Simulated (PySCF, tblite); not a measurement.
# C4H14GeN2Si: geometry, infrared bands and NMR shifts

Aim: predict the infrared bands and NMR shifts of C4H14GeN2Si (`C=C[C@@H](N[SiH3])[Ge@@H]([CH3])[NH2]`).

The runs use tblite 0.8.0 and PySCF 2.14.0, with density-fitted response routines of our own; the level of theory stands in each step. All values are computed, except where a source is named. Atoms are numbered from 0 throughout.

### 1 The molecule as given

22 atoms, charge 0, multiplicity 1; geometry from: force field or distance geometry start.

Bonds of the start (Å): C0–C1 1.35, C1–C2 1.46, C2–N3 1.42, N3–Si4 1.75, C2–Ge5 1.94, Ge5–C6 1.95, Ge5–N7 1.88, C0–H8 1.08, C0–H9 1.09, C1–H10 1.08, C2–H11 1.12, N3–H12 1.01, Si4–H13 1.49, Si4–H14 1.44, Si4–H15 1.49, Ge5–H16 1.54, C6–H17 1.10, C6–H18 1.11, C6–H19 1.12, N7–H20 1.04, N7–H21 1.05.

### 2 Optimising the geometry with GFN2-xTB

What the job is given:

```
{"job": {"kind": "relax", "xc": "GFN2-xTB", "basis": "xTB"}, "charge": 0, "multiplicity": 1}
C     -1.077300    -2.554000     0.153800
C     -1.491900    -1.327100    -0.239900
C     -0.520700    -0.388100    -0.802700
N     -0.993900     0.906100    -1.163200
Si    -1.678000     1.931800     0.076800
Ge     0.931900    -0.184200     0.472300
C      2.644600    -0.645100    -0.328100
N      1.013600     1.642600     0.890500
H     -0.043700    -2.867200     0.050500
H     -1.820900    -3.220900     0.577800
H     -2.538800    -1.090500    -0.096900
H     -0.061000    -0.836700    -1.723300
H     -1.514400     0.954000    -2.032200
H     -0.845900     3.172300     0.099300
H     -1.678400     1.441500     1.428200
H     -3.057300     2.347100    -0.294300
H      0.624700    -1.038200     1.718400
H      2.658800    -0.442100    -1.409900
H      3.421800    -0.005800     0.147800
H      2.911600    -1.699500    -0.064100
H      1.675000     1.804700     1.680700
H      1.429800     2.118400     0.056100
```

The run is started by

```bash
> OMP_NUM_THREADS=1 python probes_run.py task.json out
```

This one command runs all jobs of the session in turn.

Output:

```text
step      E/eV     max force
  0    -684.34019    2.576
  1    -684.53643    1.937
  2    -684.61245    0.584
  3    -684.65166    0.432
  4    -684.71021    0.546
  5    -684.74210    0.541
  6    -684.77314    0.433
  7    -684.79132    0.371
  8    -684.80894    0.396
  9    -684.82322    0.372
 10    -684.83478    0.213
 11    -684.84377    0.191
 12    -684.85236    0.218
 13    -684.86138    0.292
 14    -684.87029    0.231
 15    -684.87786    0.185
 16    -684.88388    0.163
 17    -684.88902    0.207
 18    -684.89344    0.179
 19    -684.89699    0.161
 20    -684.90031    0.153
 21    -684.90408    0.151
 22    -684.90831    0.164
 23    -684.91256    0.141
 24    -684.91609    0.119
 25    -684.91847    0.107
 26    -684.92014    0.093
 27    -684.92157    0.088
 28    -684.92300    0.089
 29    -684.92449    0.102
 30    -684.92597    0.081
 31    -684.92745    0.103
 32    -684.92902    0.103
 33    -684.93062    0.094
 34    -684.93200    0.098
 35    -684.93313    0.076
 36    -684.93427    0.084
 37    -684.93584    0.115
 38    -684.93797    0.144
 39    -684.94023    0.113
 40    -684.94213    0.088
 41    -684.94395    0.091
 42    -684.94639    0.154
 43    -684.94950    0.196
 44    -684.95227    0.150
 45    -684.95352    0.149
 46    -684.95421    0.087
 47    -684.95505    0.062
 48    -684.95598    0.057
 49    -684.95693    0.096
 50    -684.95785    0.073
 51    -684.95867    0.067
 52    -684.95954    0.060
 53    -684.96080    0.069
 54    -684.96264    0.111
 55    -684.96338    0.162
 56    -684.96546    0.122
 57    -684.96660    0.088
 58    -684.96847    0.073
 59    -684.96915    0.078
 60    -684.97042    0.096
 61    -684.97115    0.092
 62    -684.97189    0.077
 63    -684.97251    0.070
 64    -684.97322    0.076
 65    -684.97420    0.081
 66    -684.97529    0.098
 67    -684.97627    0.080
 68    -684.97730    0.075
 69    -684.97833    0.082
 70    -684.97948    0.133
 71    -684.98068    0.145
 72    -684.98261    0.185
 73    -684.98502    0.179
 74    -684.98822    0.157
 75    -684.99042    0.201
 76    -684.99431    0.175
 77    -684.99797    0.132
 78    -684.99950    0.218
 79    -685.00132    0.107
 80    -685.00253    0.150
 81    -685.00436    0.117
 82    -685.00605    0.080
 83    -685.00821    0.092
 84    -685.01006    0.111
 85    -685.01242    0.105
 86    -685.01432    0.171
 87    -685.01624    0.143
 88    -685.01771    0.080
 89    -685.01982    0.124
 90    -685.02128    0.120
 91    -685.02449    0.138
 92    -685.02804    0.175
 93    -685.03143    0.153
 94    -685.03210    0.357
 95    -685.03596    0.138
 96    -685.03806    0.119
 97    -685.04251    0.129
 98    -685.04564    0.134
 99    -685.04857    0.105
100    -685.05119    0.098
101    -685.05327    0.111
102    -685.05537    0.137
103    -685.05623    0.209
104    -685.05855    0.070
105    -685.05957    0.077
106    -685.06087    0.067
107    -685.06190    0.068
108    -685.06300    0.092
109    -685.06386    0.087
110    -685.06459    0.062
111    -685.06528    0.053
112    -685.06605    0.057
113    -685.06691    0.087
114    -685.06787    0.104
115    -685.06906    0.100
116    -685.07068    0.108
117    -685.07282    0.145
118    -685.07471    0.138
119    -685.07678    0.136
120    -685.07818    0.093
121    -685.07997    0.083
122    -685.08127    0.099
123    -685.08314    0.126
124    -685.08478    0.136
125    -685.08683    0.123
126    -685.08968    0.150
127    -685.09299    0.214
128    -685.09529    0.224
129    -685.09805    0.126
130    -685.09977    0.112
131    -685.10133    0.074
132    -685.10291    0.110
133    -685.10503    0.119
134    -685.10701    0.093
135    -685.10811    0.131
136    -685.10958    0.073
137    -685.11059    0.058
138    -685.11182    0.096
139    -685.11275    0.094
140    -685.11374    0.078
141    -685.11430    0.042
142    -685.11469    0.046
143    -685.11511    0.044
144    -685.11568    0.073
145    -685.11624    0.056
146    -685.11670    0.044
147    -685.11710    0.038
148    -685.11744    0.039
149    -685.11786    0.040
150    -685.11834    0.047
151    -685.11894    0.046
152    -685.11960    0.053
153    -685.12028    0.054
154    -685.12086    0.051
155    -685.12137    0.054
156    -685.12179    0.044
157    -685.12215    0.044
158    -685.12245    0.043
159    -685.12274    0.054
160    -685.12305    0.038
161    -685.12340    0.034
162    -685.12375    0.036
163    -685.12404    0.033
164    -685.12427    0.032
165    -685.12444    0.031
166    -685.12463    0.036
167    -685.12489    0.050
168    -685.12526    0.053
169    -685.12573    0.058
170    -685.12634    0.063
171    -685.12717    0.060
172    -685.12825    0.085
173    -685.12940    0.083
174    -685.13028    0.074
175    -685.13091    0.060
176    -685.13145    0.050
177    -685.13204    0.064
178    -685.13266    0.060
179    -685.13327    0.047
180    -685.13386    0.048
181    -685.13447    0.060
182    -685.13514    0.058
183    -685.13581    0.051
184    -685.13641    0.061
185    -685.13697    0.058
186    -685.13754    0.073
187    -685.13823    0.065
188    -685.13924    0.057
189    -685.13993    0.052
190    -685.14043    0.045
191    -685.14076    0.038
192    -685.14106    0.043
193    -685.14144    0.042
194    -685.14186    0.049
195    -685.14228    0.049
196    -685.14264    0.052
197    -685.14296    0.047
198    -685.14331    0.050
199    -685.14374    0.054
200    -685.14424    0.050
201    -685.14470    0.058
202    -685.14504    0.041
203    -685.14528    0.033
204    -685.14551    0.031
205    -685.14576    0.034
206    -685.14603    0.036
207    -685.14627    0.044
208    -685.14649    0.037
209    -685.14672    0.042
210    -685.14701    0.042
211    -685.14740    0.040
212    -685.14785    0.045
213    -685.14827    0.058
214    -685.14864    0.044
215    -685.14901    0.045
216    -685.14941    0.054
217    -685.14985    0.053
218    -685.15024    0.037
219    -685.15053    0.034
220    -685.15078    0.039
221    -685.15105    0.061
222    -685.15133    0.040
223    -685.15154    0.037
224    -685.15186    0.048
225    -685.15203    0.034
226    -685.15226    0.031
227    -685.15253    0.027
228    -685.15272    0.031
229    -685.15305    0.036
230    -685.15330    0.035
231    -685.15349    0.031
232    -685.15363    0.028
233    -685.15378    0.023
234    -685.15391    0.025
235    -685.15402    0.026
236    -685.15412    0.029
237    -685.15425    0.033
238    -685.15442    0.023
239    -685.15460    0.036
240    -685.15481    0.031
241    -685.15506    0.036
242    -685.15550    0.052
243    -685.15611    0.069
244    -685.15667    0.066
245    -685.15690    0.101
246    -685.15726    0.035
247    -685.15747    0.030
248    -685.15768    0.035
249    -685.15786    0.036
250    -685.15807    0.025
251    -685.15821    0.025
252    -685.15832    0.021
253    -685.15839    0.017
254    -685.15846    0.017
255    -685.15853    0.025
256    -685.15861    0.025
257    -685.15877    0.025
258    -685.15894    0.039
259    -685.15916    0.037
260    -685.15935    0.033
261    -685.15952    0.032
262    -685.15962    0.038
263    -685.15963    0.051
264    -685.15980    0.021
265    -685.15985    0.016
266    -685.15993    0.014
267    -685.15997    0.023
268    -685.16003    0.025
269    -685.16010    0.017
270    -685.16013    0.012
271    -685.16017    0.012
272    -685.16020    0.012
273    -685.16024    0.017
274    -685.16028    0.015
275    -685.16032    0.017
276    -685.16037    0.014
277    -685.16041    0.013
278    -685.16047    0.015
279    -685.16052    0.017
280    -685.16058    0.015
281    -685.16063    0.017
282    -685.16070    0.023
283    -685.16080    0.026
284    -685.16093    0.025
285    -685.16106    0.030
286    -685.16120    0.032
287    -685.16132    0.024
288    -685.16142    0.027
289    -685.16152    0.020
290    -685.16161    0.018
291    -685.16168    0.016
292    -685.16172    0.013
293    -685.16177    0.011
294    -685.16179    0.008
```

Run time: 4.9 s. Hardware: 1 thread of Arm Neoverse N1, shared host; peak memory 0.18 GiB.

Step by step: (not every step is listed)

```
step  energy from step 0 (eV)  largest force (eV/Å)
   0                   0.0000                2.5764
   1                  -0.1962                1.9368
   2                  -0.2723                0.5845
   3                  -0.3115                0.4319
   4                  -0.3700                0.5459
   5                  -0.4019                0.5412
   6                  -0.4330                0.4335
   7                  -0.4511                0.3713
   8                  -0.4688                0.3958
  36                  -0.5941                0.0841
  64                  -0.6330                0.0757
  92                  -0.6879                0.1747
 120                  -0.7380                0.0929
 148                  -0.7772                0.0387
 176                  -0.7913                0.0497
 204                  -0.8053                0.0309
 232                  -0.8134                0.0278
 260                  -0.8192                0.0332
 288                  -0.8212                0.0274
 289                  -0.8213                0.0203
 290                  -0.8214                0.0179
 291                  -0.8215                0.0164
 292                  -0.8215                0.0126
 293                  -0.8216                0.0114
 294                  -0.8216                0.0080
```

Distances of close pairs at the start and the end, largest changes first:

```
   bond  before (Å)  after (Å)  change (Å)
 C2–Ge5       1.944      2.037      +0.094
 Ge5–N7       1.876      1.825      -0.050
 N7–H21       1.047      1.010      -0.036
 C6–H19       1.119      1.086      -0.034
 N7–H20       1.043      1.011      -0.032
  C0–C1       1.354      1.322      -0.031
Si4–H13       1.494      1.463      -0.031
 N3–Si4       1.749      1.718      -0.030
```

The end geometry stands in the next job.

### 3 Vibrational analysis with GFN2-xTB

What the job is given:

```
{"job": {"kind": "ir", "xc": "GFN2-xTB", "basis": "xTB"}, "charge": 0, "multiplicity": 1}
C     -0.907635    -2.527488    -0.887571
C     -1.149267    -1.332722    -0.375619
C     -0.418485    -0.089109    -0.743486
N     -1.291720     1.052727    -0.921616
Si    -2.044455     1.920499     0.356289
Ge     1.053929     0.236665     0.626375
C      2.366339    -1.235417     0.509078
N      1.995261     1.782673     0.389563
H     -0.147656    -2.675713    -1.638309
H     -1.447592    -3.405199    -0.575057
H     -1.918963    -1.197646     0.372873
H      0.116569    -0.261825    -1.688831
H     -1.865503     0.924009    -1.745636
H     -2.934221     2.837147    -0.356079
H     -0.993823     2.633880     1.090347
H     -2.819618     1.121541     1.320925
H      0.491062     0.345789     2.028047
H      2.797527    -1.293449    -0.487274
H      3.172319    -1.070026     1.217055
H      1.902312    -2.191252     0.732458
H      2.577889     1.807872    -0.436491
H      1.455320     2.636428     0.410544
```

Output:

```text
mode    cm-1     km/mol
  1      36.7      0.44
  2      67.8      0.71
  3      74.1      0.69
  4      95.2      1.01
  5     104.9      0.03
  6     119.3      2.60
  7     141.5      5.81
  8     153.9      0.40
  9     176.2     22.11
 10     178.7      7.04
 11     214.5      7.20
 12     282.9     11.62
 13     328.2      3.47
 14     404.1      7.71
 15     532.0     37.97
 16     544.8    102.42
 17     547.6    244.50
 18     573.2     47.90
 19     578.7     53.59
 20     612.1     72.52
 21     616.8     54.32
 22     655.6     28.61
 23     671.5    138.47
 24     698.8     70.70
 25     759.6    140.32
 26     769.7    209.64
 27     798.3    239.29
 28     807.5     36.40
 29     808.8     88.62
 30     820.4     43.37
 31     843.7    352.20
 32     875.5     31.09
 33     933.1     25.56
 34    1011.7     16.95
 35    1083.5     37.12
 36    1156.7     69.55
 37    1179.3     10.46
 38    1247.0     12.77
 39    1295.3     12.52
 40    1321.7      3.86
 41    1344.6     38.29
 42    1414.8      4.48
 43    1461.1      2.25
 44    1462.0      0.06
 45    1497.7     31.29
 46    1693.6     24.97
 47    1897.3    408.50
 48    2156.8    359.23
 49    2214.1    228.00
 50    2258.8    379.46
 51    2846.1     75.20
 52    3010.8     26.97
 53    3031.1     16.17
 54    3034.0     21.84
 55    3056.0     40.79
 56    3089.6     29.52
 57    3117.7     55.30
 58    3387.2     13.74
 59    3416.3      1.99
 60    3444.0      1.95
```

Wall time 1.9 s (1 thread of Arm Neoverse N1, shared host); peak memory 0.18 GiB.

Which atoms move in the most intense modes:

```
cm⁻¹  km/mol                                   atoms
 548   244.5                                 N7 34 %
 770   209.6   H18 26 %, H19 24 %, C6 12 %, H16 11 %
 798   239.3  H15 18 %, H17 17 %, H13 15 %, H16 12 %
 844   352.2   Si4 24 %, H14 17 %, H15 17 %, N3 11 %
1897   408.5                                H16 98 %
2157   359.2                                H15 92 %
2214   228.0                                H14 92 %
2259   379.5                                H13 97 %
```

(Continued in part 2 of 2.)
